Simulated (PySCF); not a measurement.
# Fe(2+): excitation energies in x2c-TZVPPall, part 2 of 3

Wanted: the excitation energy of iron, up a ladder of methods.

PySCF 2.14.0; x2c-TZVPPall, the spin-free X2C one-electron Hamiltonian (Gaussian nucleus). The scripts are equivalent inputs of a driver's runs. Earlier steps stand in the parts before.

### 4 Fe(2+) [Ar] 3d5 4s1, method by method

#### UHF

input.py reads:

```python
from pyscf import gto, scf, dft, mp, cc
import basis_set_exchange as bse
mol = gto.M(atom="Fe 0 0 0", charge=2, spin=6, symmetry="D2h",
            basis=gto.basis.parse(bse.get_basis("x2c-TZVPPall", elements=["Fe"], fmt="nwchem")),
            nucmod="G")
mf = scf.UHF(mol).sfx2c1e()
mf.irrep_nelec = {'Ag': (6, 3), 'B1g': (1, 0), 'B2g': (1, 0), 'B3g': (1, 0), 'B1u': (2, 2), 'B2u': (2, 2), 'B3u': (2, 2)}
mf.kernel()
```

Log:

```text
damping factor = 0
level_shift factor = 0
DIIS = <class 'pyscf.scf.diis.CDIIS'>
diis_start_cycle = 1
diis_space = 10
diis_damp = 0
SCF conv_tol = 1e-09
SCF conv_tol_grad = None
number electrons alpha = 15  beta = 9
cycle= 1 E= -1270.4511236501  delta_E= -8.64e-12  |g|= 9.52e-07  |ddm|= 1.44e-05
converged SCF energy = -1270.4511236501  <S^2> = 12.000712  2S+1 = 7.0002035
```

It used 2.1 s of CPU time after the integrals (shared host).

The occupied shells:

```tsv
shell	electrons	mean orbital energy (eV)	spread (eV)	rms radius (bohr)
1s α	1	-7201.4	0	0.0675
1s β	1	-7201.1	0	0.0675
2s α	1	-911.70	0	0.288
2s β	1	-907.03	0	0.288
2p α	3	-777.31	0	0.260
2p β	3	-772.78	0	0.260
3s α	1	-147.90	0	0.863
3s β	1	-134.81	0	0.863
3p α	3	-108.04	0	0.921
3p β	3	-92.623	0	0.921
3d α	5	-44.857	0	1.09
4s α	1	-26.012	0	2.68
```

⟨S²⟩ = 12.001, ⟨L²⟩ = 0.00.

Spin-orbit constants on these orbitals (cm⁻¹; bare nucleus, screened nucleus, mean field): 3d 846.7, 521.1, 469.8.

#### LDA

Changes to input.py:

```diff
@@ -5,3 +5,3 @@
             nucmod="G")
-mf = scf.UHF(mol).sfx2c1e()
+mf = dft.UKS(mol, xc="LDA,VWN").sfx2c1e()
 mf.irrep_nelec = {'Ag': (6, 3), 'B1g': (1, 0), 'B2g': (1, 0), 'B3g': (1, 0), 'B1u': (2, 2), 'B2u': (2, 2), 'B3u': (2, 2)}
```

Log:

```text
damping factor = 0
level_shift factor = 0
DIIS = <class 'pyscf.scf.diis.CDIIS'>
diis_start_cycle = 1
diis_space = 10
diis_damp = 0
SCF conv_tol = 1e-09
SCF conv_tol_grad = None
number electrons alpha = 15  beta = 9
XC functionals = LDA,VWN
    P. A. M. Dirac.,  Math. Proc. Cambridge Philos. Soc. 26, 376 (1930)
    F. Bloch.,  Z. Phys. 57, 545 (1929)
    S. H. Vosko, L. Wilk, and M. Nusair.,  Can. J. Phys. 58, 1200 (1980)
cycle= 1 E= -1268.97909837126  delta_E= -0.0112  |g|= 0.0831  |ddm|= 0.209
cycle= 2 E= -1268.97881426551  delta_E= 0.000284  |g|= 0.0925  |ddm|= 0.079
cycle= 3 E= -1268.98032666264  delta_E= -0.00151  |g|= 0.000185  |ddm|= 0.0386
cycle= 4 E= -1268.98032667493  delta_E= -1.23e-08  |g|= 8.49e-05  |ddm|= 0.000235
cycle= 5 E= -1268.98032667632  delta_E= -1.4e-09  |g|= 5.42e-06  |ddm|= 5.25e-05
cycle= 6 E= -1268.98032667633  delta_E= -5.91e-12  |g|= 2.57e-08  |ddm|= 2.64e-06
converged SCF energy = -1268.98032667633  <S^2> = 12.00029  2S+1 = 7.0000828
```

It used 0.6 s of CPU time after the integrals (shared host).

#### PBE

Changes to input.py:

```diff
@@ -5,3 +5,3 @@
             nucmod="G")
-mf = dft.UKS(mol, xc="LDA,VWN").sfx2c1e()
+mf = dft.UKS(mol, xc="PBE").sfx2c1e()
 mf.irrep_nelec = {'Ag': (6, 3), 'B1g': (1, 0), 'B2g': (1, 0), 'B3g': (1, 0), 'B1u': (2, 2), 'B2u': (2, 2), 'B3u': (2, 2)}
```

Log:

```text
damping factor = 0
level_shift factor = 0
DIIS = <class 'pyscf.scf.diis.CDIIS'>
diis_start_cycle = 1
diis_space = 10
diis_damp = 0
SCF conv_tol = 1e-09
SCF conv_tol_grad = None
number electrons alpha = 15  beta = 9
XC functionals = PBE
    J. P. Perdew, K. Burke, and M. Ernzerhof.,  Phys. Rev. Lett. 77, 3865 (1996)
    J. P. Perdew, K. Burke, and M. Ernzerhof.,  Phys. Rev. Lett. 78, 1396 (1997)
    J. P. Perdew, K. Burke, and M. Ernzerhof.,  Phys. Rev. Lett. 77, 3865 (1996)
    J. P. Perdew, K. Burke, and M. Ernzerhof.,  Phys. Rev. Lett. 78, 1396 (1997)
cycle= 1 E= -1271.30676251205  delta_E= -0.00867  |g|= 0.0616  |ddm|= 0.183
cycle= 2 E= -1271.30664636672  delta_E= 0.000116  |g|= 0.0672  |ddm|= 0.0608
cycle= 3 E= -1271.30745224758  delta_E= -0.000806  |g|= 0.000213  |ddm|= 0.0285
cycle= 4 E= -1271.3074522628  delta_E= -1.52e-08  |g|= 8.56e-05  |ddm|= 0.000224
cycle= 5 E= -1271.3074522643  delta_E= -1.49e-09  |g|= 5e-06  |ddm|= 5.3e-05
cycle= 6 E= -1271.3074522643  delta_E= -4.32e-12  |g|= 4.78e-08  |ddm|= 2.48e-06
converged SCF energy = -1271.3074522643  <S^2> = 12.000248  2S+1 = 7.0000709
```

It used 0.95 s of CPU time after the integrals (shared host).

#### PBE0

Changes to input.py:

```diff
@@ -5,3 +5,3 @@
             nucmod="G")
-mf = dft.UKS(mol, xc="PBE").sfx2c1e()
+mf = dft.UKS(mol, xc="PBE0").sfx2c1e()
 mf.irrep_nelec = {'Ag': (6, 3), 'B1g': (1, 0), 'B2g': (1, 0), 'B3g': (1, 0), 'B1u': (2, 2), 'B2u': (2, 2), 'B3u': (2, 2)}
```

Log:

```text
damping factor = 0
level_shift factor = 0
DIIS = <class 'pyscf.scf.diis.CDIIS'>
diis_start_cycle = 1
diis_space = 10
diis_damp = 0
SCF conv_tol = 1e-09
SCF conv_tol_grad = None
number electrons alpha = 15  beta = 9
XC functionals = PBE0
    C. Adamo and V. Barone.,  J. Chem. Phys. 110, 6158 (1999)
    M. Ernzerhof and G. E. Scuseria.,  J. Chem. Phys. 110, 5029 (1999)
cycle= 1 E= -1271.35014484297  delta_E= -0.00472  |g|= 0.0276  |ddm|= 0.131
cycle= 2 E= -1271.35019722241  delta_E= -5.24e-05  |g|= 0.0214  |ddm|= 0.0338
cycle= 3 E= -1271.35027729264  delta_E= -8.01e-05  |g|= 0.00139  |ddm|= 0.00944
cycle= 4 E= -1271.35027766151  delta_E= -3.69e-07  |g|= 4.77e-05  |ddm|= 0.00175
cycle= 5 E= -1271.35027766195  delta_E= -4.47e-10  |g|= 1.67e-06  |ddm|= 3.08e-05
converged SCF energy = -1271.35027766195  <S^2> = 12.000315  2S+1 = 7.0000901
```

CPU time 0.91 s on a shared host, the integrals not counted.

#### r2SCAN

Changes to input.py:

```diff
@@ -5,3 +5,3 @@
             nucmod="G")
-mf = dft.UKS(mol, xc="PBE0").sfx2c1e()
+mf = dft.UKS(mol, xc="R2SCAN").sfx2c1e()
 mf.irrep_nelec = {'Ag': (6, 3), 'B1g': (1, 0), 'B2g': (1, 0), 'B3g': (1, 0), 'B1u': (2, 2), 'B2u': (2, 2), 'B3u': (2, 2)}
```

Log:

```text
damping factor = 0
level_shift factor = 0
DIIS = <class 'pyscf.scf.diis.CDIIS'>
diis_start_cycle = 1
diis_space = 10
diis_damp = 0
SCF conv_tol = 1e-09
SCF conv_tol_grad = None
number electrons alpha = 15  beta = 9
XC functionals = R2SCAN
    J. W. Furness, A. D. Kaplan, J. Ning, J. P. Perdew, and J. Sun.,  J. Phys. Chem. Lett. 11, 8208-8215 (2020)
    J. W. Furness, A. D. Kaplan, J. Ning, J. P. Perdew, and J. Sun.,  J. Phys. Chem. Lett. 11, 9248-9248 (2020)
    J. W. Furness, A. D. Kaplan, J. Ning, J. P. Perdew, and J. Sun.,  J. Phys. Chem. Lett. 11, 8208-8215 (2020)
    J. W. Furness, A. D. Kaplan, J. Ning, J. P. Perdew, and J. Sun.,  J. Phys. Chem. Lett. 11, 9248-9248 (2020)
cycle= 1 E= -1271.54253628755  delta_E= -0.00616  |g|= 0.039  |ddm|= 0.167
cycle= 2 E= -1271.54257298956  delta_E= -3.67e-05  |g|= 0.0374  |ddm|= 0.0485
cycle= 3 E= -1271.54282397027  delta_E= -0.000251  |g|= 0.000867  |ddm|= 0.0163
cycle= 4 E= -1271.54282447472  delta_E= -5.04e-07  |g|= 1.64e-05  |ddm|= 0.00486
cycle= 5 E= -1271.54282447511  delta_E= -3.93e-10  |g|= 1.44e-06  |ddm|= 0.000148
converged SCF energy = -1271.54282447511  <S^2> = 12.000408  2S+1 = 7.0001166
```

CPU time 1.9 s on a shared host, the integrals not counted.

#### MN15

Changes to input.py:

```diff
@@ -5,3 +5,3 @@
             nucmod="G")
-mf = dft.UKS(mol, xc="R2SCAN").sfx2c1e()
+mf = dft.UKS(mol, xc="MN15").sfx2c1e()
 mf.irrep_nelec = {'Ag': (6, 3), 'B1g': (1, 0), 'B2g': (1, 0), 'B3g': (1, 0), 'B1u': (2, 2), 'B2u': (2, 2), 'B3u': (2, 2)}
```

Log:

```text
damping factor = 0
level_shift factor = 0
DIIS = <class 'pyscf.scf.diis.CDIIS'>
diis_start_cycle = 1
diis_space = 10
diis_damp = 0
SCF conv_tol = 1e-09
SCF conv_tol_grad = None
number electrons alpha = 15  beta = 9
XC functionals = MN15
    H. S. Yu, X. He, S. L. Li, and D. G. Truhlar.,  Chem. Sci. 7, 5032-5051 (2016)
    H. S. Yu, X. He, S. L. Li, and D. G. Truhlar.,  Chem. Sci. 7, 5032-5051 (2016)
cycle= 1 E= -1272.21570533521  delta_E= -0.0193  |g|= 0.0311  |ddm|= 0.205
cycle= 2 E= -1272.21579722228  delta_E= -9.19e-05  |g|= 0.0215  |ddm|= 0.0336
cycle= 3 E= -1272.21587314453  delta_E= -7.59e-05  |g|= 0.00304  |ddm|= 0.0102
cycle= 4 E= -1272.21587483309  delta_E= -1.69e-06  |g|= 7.78e-05  |ddm|= 0.00322
cycle= 5 E= -1272.21587483917  delta_E= -6.08e-09  |g|= 1.04e-05  |ddm|= 0.000455
cycle= 6 E= -1272.21587483923  delta_E= -6.28e-11  |g|= 4.36e-07  |ddm|= 5.19e-05
converged SCF energy = -1272.21587483923  <S^2> = 12.000519  2S+1 = 7.0001484
```

It used 2.3 s of CPU time after the integrals (shared host).

#### TPSSh

Changes to input.py:

```diff
@@ -5,3 +5,3 @@
             nucmod="G")
-mf = dft.UKS(mol, xc="MN15").sfx2c1e()
+mf = dft.UKS(mol, xc="TPSSH").sfx2c1e()
 mf.irrep_nelec = {'Ag': (6, 3), 'B1g': (1, 0), 'B2g': (1, 0), 'B3g': (1, 0), 'B1u': (2, 2), 'B2u': (2, 2), 'B3u': (2, 2)}
```

Log:

```text
damping factor = 0
level_shift factor = 0
DIIS = <class 'pyscf.scf.diis.CDIIS'>
diis_start_cycle = 1
diis_space = 10
diis_damp = 0
SCF conv_tol = 1e-09
SCF conv_tol_grad = None
number electrons alpha = 15  beta = 9
XC functionals = TPSSH
    V. N. Staroverov, G. E. Scuseria, J. Tao, and J. P. Perdew.,  J. Chem. Phys. 119, 12129 (2003)
cycle= 1 E= -1271.56740142131  delta_E= -0.00628  |g|= 0.0474  |ddm|= 0.155
cycle= 2 E= -1271.5674383215  delta_E= -3.69e-05  |g|= 0.0444  |ddm|= 0.0506
cycle= 3 E= -1271.56778689911  delta_E= -0.000349  |g|= 0.00102  |ddm|= 0.0192
cycle= 4 E= -1271.56778708874  delta_E= -1.9e-07  |g|= 1.59e-05  |ddm|= 0.0011
cycle= 5 E= -1271.5677870888  delta_E= -5.5e-11  |g|= 1.74e-06  |ddm|= 2e-05
converged SCF energy = -1271.5677870888  <S^2> = 12.00029  2S+1 = 7.0000829
```

It used 2.1 s of CPU time after the integrals (shared host).

#### wB97X

Changes to input.py:

```diff
@@ -5,3 +5,3 @@
             nucmod="G")
-mf = dft.UKS(mol, xc="TPSSH").sfx2c1e()
+mf = dft.UKS(mol, xc="WB97X").sfx2c1e()
 mf.irrep_nelec = {'Ag': (6, 3), 'B1g': (1, 0), 'B2g': (1, 0), 'B3g': (1, 0), 'B1u': (2, 2), 'B2u': (2, 2), 'B3u': (2, 2)}
```

Log:

```text
damping factor = 0
level_shift factor = 0
DIIS = <class 'pyscf.scf.diis.CDIIS'>
diis_start_cycle = 1
diis_space = 10
diis_damp = 0
SCF conv_tol = 1e-09
SCF conv_tol_grad = None
number electrons alpha = 15  beta = 9
XC functionals = WB97X
    J.-D. Chai and M. Head-Gordon.,  J. Chem. Phys. 128, 084106 (2008)
cycle= 1 E= -1271.5712922232  delta_E= -0.00492  |g|= 0.019  |ddm|= 0.117
cycle= 2 E= -1271.57139892017  delta_E= -0.000107  |g|= 0.00778  |ddm|= 0.0317
cycle= 3 E= -1271.57141235678  delta_E= -1.34e-05  |g|= 0.00285  |ddm|= 0.00688
cycle= 4 E= -1271.57141426978  delta_E= -1.91e-06  |g|= 0.000134  |ddm|= 0.00497
cycle= 5 E= -1271.57141428568  delta_E= -1.59e-08  |g|= 9.42e-06  |ddm|= 0.000809
cycle= 6 E= -1271.57141428581  delta_E= -1.31e-10  |g|= 8.74e-07  |ddm|= 8.41e-05
converged SCF energy = -1271.57141428581  <S^2> = 12.000449  2S+1 = 7.0001282
```

It used 1.5 s of CPU time after the integrals (shared host).

#### HSE06

Changes to input.py:

```diff
@@ -5,3 +5,3 @@
             nucmod="G")
-mf = dft.UKS(mol, xc="WB97X").sfx2c1e()
+mf = dft.UKS(mol, xc="HSE06").sfx2c1e()
 mf.irrep_nelec = {'Ag': (6, 3), 'B1g': (1, 0), 'B2g': (1, 0), 'B3g': (1, 0), 'B1u': (2, 2), 'B2u': (2, 2), 'B3u': (2, 2)}
```

Log:

```text
damping factor = 0
level_shift factor = 0
DIIS = <class 'pyscf.scf.diis.CDIIS'>
diis_start_cycle = 1
diis_space = 10
diis_damp = 0
SCF conv_tol = 1e-09
SCF conv_tol_grad = None
number electrons alpha = 15  beta = 9
XC functionals = HSE06
    J. Heyd, G. E. Scuseria, and M. Ernzerhof.,  J. Chem. Phys. 118, 8207 (2003)
    J. Heyd, G. E. Scuseria, and M. Ernzerhof.,  J. Chem. Phys. 124, 219906 (2006)
    A. V. Krukau, O. A. Vydrov, A. F. Izmaylov, and G. E. Scuseria.,  J. Chem. Phys. 125, 224106 (2006)
cycle= 1 E= -1271.36752301305  delta_E= -0.00499  |g|= 0.0355  |ddm|= 0.138
cycle= 2 E= -1271.3675766968  delta_E= -5.37e-05  |g|= 0.0302  |ddm|= 0.038
cycle= 3 E= -1271.36773642811  delta_E= -0.00016  |g|= 0.00107  |ddm|= 0.0132
cycle= 4 E= -1271.36773663797  delta_E= -2.1e-07  |g|= 3.15e-05  |ddm|= 0.00103
cycle= 5 E= -1271.36773663818  delta_E= -2.02e-10  |g|= 6.68e-07  |ddm|= 3.29e-05
converged SCF energy = -1271.36773663818  <S^2> = 12.000316  2S+1 = 7.0000903
```

CPU time 1.7 s on a shared host, the integrals not counted.

### 5 Fe(2+) [Ar] 3d5 4s1, continued

#### MP2 (valence)

Changes to input.py since step 4:

```diff
@@ -5,4 +5,5 @@
             nucmod="G")
-mf = dft.UKS(mol, xc="HSE06").sfx2c1e()
+mf = scf.UHF(mol).sfx2c1e()
 mf.irrep_nelec = {'Ag': (6, 3), 'B1g': (1, 0), 'B2g': (1, 0), 'B3g': (1, 0), 'B1u': (2, 2), 'B2u': (2, 2), 'B3u': (2, 2)}
 mf.kernel()
+mp.UMP2(mf, frozen=9).kernel()
```

The driver printed no log here.

It used 0.04 s of CPU time after the integrals (shared host).

With 6 electrons correlated, the MP2 correlation energy is -0.07873 hartree (-0.07873 same spin, 0.00000 opposite spin); the SCS form gives -0.02624. Largest pairs of shells: 3d-3d -0.0653, 3d-4s -0.0134, 4s-4s 0.0000.

#### MP2 (valence and next inner shell)

Changes to input.py:

```diff
@@ -8,2 +8,2 @@
 mf.kernel()
-mp.UMP2(mf, frozen=9).kernel()
+mp.UMP2(mf, frozen=5).kernel()
```

No log was kept for this step.

CPU time 0.14 s on a shared host, the integrals not counted.

With 14 electrons correlated, the MP2 correlation energy is -0.39442 hartree (-0.14998 same spin, -0.24444 opposite spin); the SCS form gives -0.34332. Largest pairs of shells: 3p-3d -0.1680, 3p-3p -0.0729, 3d-3d -0.0653, 3s-3p -0.0300, 3s-3d -0.0269.

Radial density 4πr²ρ of Fe(2+) at UHF:

```tsv
r (bohr)	density	spin density
0.00101	0.209	0.000
0.00170	0.529	0.000
0.00286	1.33	0.001
0.00481	3.21	0.002
0.00809	7.27	0.005
0.0136	14.8	0.009
0.0229	25.0	0.014
0.0385	31.4	0.013
0.0647	27.0	0.009
0.109	25.8	0.061
0.183	35.0	0.375
0.308	20.8	1.652
0.518	14.0	4.397
0.871	14.2	4.570
1.47	3.45	1.874
2.47	0.645	0.619
4.15	0.0865	0.087
6.98	2.02e-05	0.000
```

[end of part 2 of 3]
